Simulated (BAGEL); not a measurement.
# GaSiH5O (SMILES [SiH3][O][GaH2]) at B3LYP/6-31G(d) (density fitting with cc-pvtz-jkfit, spherical functions, property bond stretch)

What is the energy change on altering one bond length of GaSiH5O at B3LYP/6-31G* (density fitting with cc-pvtz-jkfit, spherical functions, property bond stretch)? 

The calculation is run with BAGEL 1.2.2.

### 1 The system as given

GaSiH5O: 8 atoms, total charge 0, spin state singlet. SMILES: `[SiH3][O][GaH2]`. Geometry: a GFN2-xTB relaxation, a rough one for these elements and not checked as a minimum. This is one conformer, not always the lowest.

Bond lengths: Si1–O2 1.641 Å, O2–Ga3 1.728 Å, Si1–H4 1.464 Å, Si1–H5 1.465 Å, Si1–H6 1.465 Å, Ga3–H7 1.548 Å, Ga3–H8 1.547 Å. Angles: Si1–O2–Ga3 179.7°, O2–Si1–H4 106.9°, O2–Si1–H5 106.6°, O2–Si1–H6 106.4°, O2–Ga3–H7 117.0°, O2–Ga3–H8 117.2°, H4–Si1–H5 112.0°, H4–Si1–H6 112.1°, H5–Si1–H6 112.3°, H7–Ga3–H8 125.8°.

### 2 A single-point energy at B3LYP/6-31G(d) (density fitting with cc-pvtz-jkfit, spherical functions, property bond stretch)

input.json reads:

```json
{ "bagel": [

{
  "title": "molecule",
  "basis": "6-31gs.json",
  "df_basis": "cc-pvtz-jkfit",
  "angstrom": true,
  "geometry": [
    { "atom": "Si", "xyz": [   -0.832010,    1.124310,   -0.506030 ] },
    { "atom": "O", "xyz": [    0.087620,   -0.117080,    0.047940 ] },
    { "atom": "Ga", "xyz": [    1.051840,   -1.423360,    0.638960 ] },
    { "atom": "H", "xyz": [   -2.071700,    0.538850,   -1.020740 ] },
    { "atom": "H", "xyz": [   -0.056520,    1.782820,   -1.559570 ] },
    { "atom": "H", "xyz": [   -1.072240,    2.005450,    0.639700 ] },
    { "atom": "H", "xyz": [    2.559840,   -1.145430,    0.847470 ] },
    { "atom": "H", "xyz": [    0.333180,   -2.765560,    0.912270 ] }
  ]
},
{ "title": "ks", "xc_func": "b3lyp" },
{ "title": "print", "file": "orbitals.molden", "orbitals": true }

]}
```

The basis set 6-31G* is read from a file made from the Basis Set Exchange's data (not shown).

On the command line:

```console
$ BAGEL_NUM_THREADS=1 BAGEL input.json > input.out
```

The log of the run:

```text
* using 1 threads per process

  ===============================================================
  ===============================================================

  *** Geometry ***

  { "atom" : "Si", "xyz" : [     -1.572271,      2.124638,     -0.956258 ] },
  { "atom" : "O", "xyz" : [      0.165578,     -0.221249,      0.090593 ] },
  { "atom" : "Ga", "xyz" : [      1.987690,     -2.689761,      1.207459 ] },
  { "atom" : "H", "xyz" : [     -3.914946,      1.018279,     -1.928919 ] },
  { "atom" : "H", "xyz" : [     -0.106807,      3.369042,     -2.947160 ] },
  { "atom" : "H", "xyz" : [     -2.026240,      3.789751,      1.208858 ] },
  { "atom" : "H", "xyz" : [      4.837397,     -2.164549,      1.601486 ] },
  { "atom" : "H", "xyz" : [      0.629619,     -5.226151,      1.723940 ] },

  Number of auxiliary basis functions:      557

  Since a DF basis is specified, we compute 2- and 3-index integrals:
    o Being stored without compression. Storage requirement is 0.024 GB

  Number of basis functions:       74
  Number of electrons      :       58

    * METHOD: MOLECULE                             0.32

  *** Kohn-Sham DFT ***

    * Removing 12407 points whose weight is below 1.00e-10
    * Grid points: 106841

  === Nuclear Repulsion ===
   241.8582313581

       - DIIS with orbital gradients will be used.

  === KS iteration (b3lyp / 6-31gs.json) ===
      0      -2220.63864364          0.11719168           0.43
      1      -1957.08847572          0.20530549           0.39
      2      -2082.19246765          0.11847761           0.39
      3      -2173.89472658          0.17399485           0.39
      4      -2279.05715240          0.11322991           0.45
      5      -2199.74905245          0.17940271           0.39
      6      -2195.64432625          0.19265259           0.39
      7      -2169.96294603          0.27062120           0.40
      8      -2171.72535149          0.15978357           0.39
      9      -2291.44676845          0.04015722           0.43
     10      -2292.22417798          0.02053311           0.40
     11      -2292.32271384          0.00891971           0.40
     12      -2292.37637535          0.00162051           0.39
     13      -2292.37727169          0.00099339           0.39
     14      -2292.37750436          0.00008614           0.39
     15      -2292.37750995          0.00001769           0.39
     16      -2292.37751007          0.00000593           0.45
     17      -2292.37751007          0.00000612           0.40
     18      -2292.37751008          0.00000065           0.41
     19      -2292.37751008          0.00000017           0.40
     20      -2292.37751008          0.00000003           0.39
     21      -2292.37751008          0.00000002           0.39
     22      -2292.37751008          0.00000000           0.39
    * SCF iteration converged.

    * Permanent dipole moment:
           (   -0.056029,     0.074750,    -0.040363) a.u.

    * METHOD: KS                                   9.75

    * METHOD: PRINT                                0.01

  ===============================================================
```

Wall time 11 s (1 thread of Intel Xeon Platinum 8488C (Sapphire Rapids), shared host); peak memory 0.43 GiB.

### 3 The distorted shape: the energy at B3LYP/6-31G(d) (density fitting with cc-pvtz-jkfit, spherical functions, property bond stretch)

input.json reads:

```json
{ "bagel" : [

{
  "title" : "molecule",
  "basis" : "6-31gs.json",
  "df_basis" : "cc-pvtz-jkfit",
  "angstrom" : true,
  "geometry" : [
    { "atom" : "Si", "xyz" : [   -0.400824,    1.929611,   -0.670012 ] },
    { "atom" : "O", "xyz" : [    0.518806,    0.688221,   -0.116042 ] },
    { "atom" : "Ga", "xyz" : [    1.483026,   -0.618059,    0.474978 ] },
    { "atom" : "H", "xyz" : [   -1.640514,    1.344151,   -1.184722 ] },
    { "atom" : "H", "xyz" : [    0.374666,    2.588121,   -1.723552 ] },
    { "atom" : "H", "xyz" : [   -0.641054,    2.810751,    0.475718 ] },
    { "atom" : "H", "xyz" : [    2.991026,   -0.340129,    0.683488 ] },
    { "atom" : "H", "xyz" : [    0.333180,   -2.765560,    0.912270 ] }
  ]
},
{ "title" : "ks", "xc_func" : "b3lyp" },
{ "title" : "print", "file" : "orbitals.molden", "orbitals" : true }

]}
```

The basis set 6-31G* is read from a file made from the Basis Set Exchange's data (not shown).

On the command line:

```console
$ BAGEL_NUM_THREADS=1 BAGEL input.json > input.out
```

The log of the run:

```text
* using 1 threads per process

  ===============================================================
  ===============================================================

  *** Geometry ***

  { "atom" : "Si", "xyz" : [     -0.757448,      3.646436,     -1.266139 ] },
  { "atom" : "O", "xyz" : [      0.980401,      1.300549,     -0.219288 ] },
  { "atom" : "Ga", "xyz" : [      2.802513,     -1.167962,      0.897578 ] },
  { "atom" : "H", "xyz" : [     -3.100122,      2.540077,     -2.238800 ] },
  { "atom" : "H", "xyz" : [      0.708016,      4.890840,     -3.257041 ] },
  { "atom" : "H", "xyz" : [     -1.211416,      5.311550,      0.898977 ] },
  { "atom" : "H", "xyz" : [      5.652220,     -0.642751,      1.291605 ] },
  { "atom" : "H", "xyz" : [      0.629619,     -5.226151,      1.723940 ] },

  Number of auxiliary basis functions:      557

  Since a DF basis is specified, we compute 2- and 3-index integrals:
    o Being stored without compression. Storage requirement is 0.024 GB

  Number of basis functions:       74
  Number of electrons      :       58

    * METHOD: MOLECULE                             0.32

  *** Kohn-Sham DFT ***

    * Removing 11898 points whose weight is below 1.00e-10
    * Grid points: 107350

  === Nuclear Repulsion ===
   237.2143104383

       - DIIS with orbital gradients will be used.

  === KS iteration (b3lyp / 6-31gs.json) ===
      0      -2219.88571189          0.11659901           0.44
      1      -1959.45952722          0.20391205           0.41
      2      -2085.01397939          0.14837086           0.40
      3      -2273.75276282          0.12745972           0.41
      4      -2208.67859048          0.19995074           0.41
      5      -2286.78290823          0.07878108           0.41
      6      -2219.47557671          0.17417484           0.41
      7      -2209.28228894          0.19893511           0.40
      8      -2267.06931652          0.10996515           0.41
      9      -2288.64194640          0.06992362           0.40
     10      -2292.23766630          0.01166529           0.40
     11      -2292.27256059          0.00780918           0.41
     12      -2292.29632181          0.00392060           0.40
     13      -2292.29829601          0.00286125           0.41
     14      -2292.30389122          0.00035762           0.40
     15      -2292.30397767          0.00011276           0.41
     16      -2292.30398380          0.00001712           0.39
     17      -2292.30398390          0.00000712           0.39
     18      -2292.30398393          0.00000179           0.39
     19      -2292.30398393          0.00000186           0.40
     20      -2292.30398393          0.00000031           0.40
     21      -2292.30398393          0.00000012           0.40
     22      -2292.30398393          0.00000003           0.40
     23      -2292.30398393          0.00000001           0.40
    * SCF iteration converged.

    * Permanent dipole moment:
           (   -0.366603,    -0.591658,     0.105784) a.u.

    * METHOD: KS                                  10.20

    * METHOD: PRINT                                0.01

  ===============================================================
```

Run time: 11 s. Hardware: 1 thread of Intel Xeon Platinum 8488C (Sapphire Rapids), shared host; peak memory 0.43 GiB.

### 4 Summary of results

Level: B3LYP/6-31G* (density fitting with cc-pvtz-jkfit, spherical functions, property bond stretch).

```
                                                          quantity           value
                                 run 1, B3LYP/6-31G*: total energy  -2292.37751 Eh
                                run 1, B3LYP/6-31G*: dipole moment          0.26 D
                                  run 1, B3LYP/6-31G*: HOMO energy        -7.55 eV
                                  run 1, B3LYP/6-31G*: LUMO energy        -1.43 eV
                                run 1, B3LYP/6-31G*: HOMO–LUMO gap         6.12 eV
                                     distorted shape: total energy  -2292.30398 Eh
                                    distorted shape: dipole moment          1.79 D
                                      distorted shape: HOMO energy        -6.79 eV
                                      distorted shape: LUMO energy        -2.11 eV
                                    distorted shape: HOMO–LUMO gap         4.68 eV
energy change with the Ga3–H8 bond stretched from 1.547 to 2.475 Å        2.001 eV
```

With the Ga3–H8 bond stretched from 1.547 to 2.475 Å the energy rises by 2.00 eV (46 kcal/mol). The first shape isn't relaxed at this level, so the change isn't measured from a minimum.
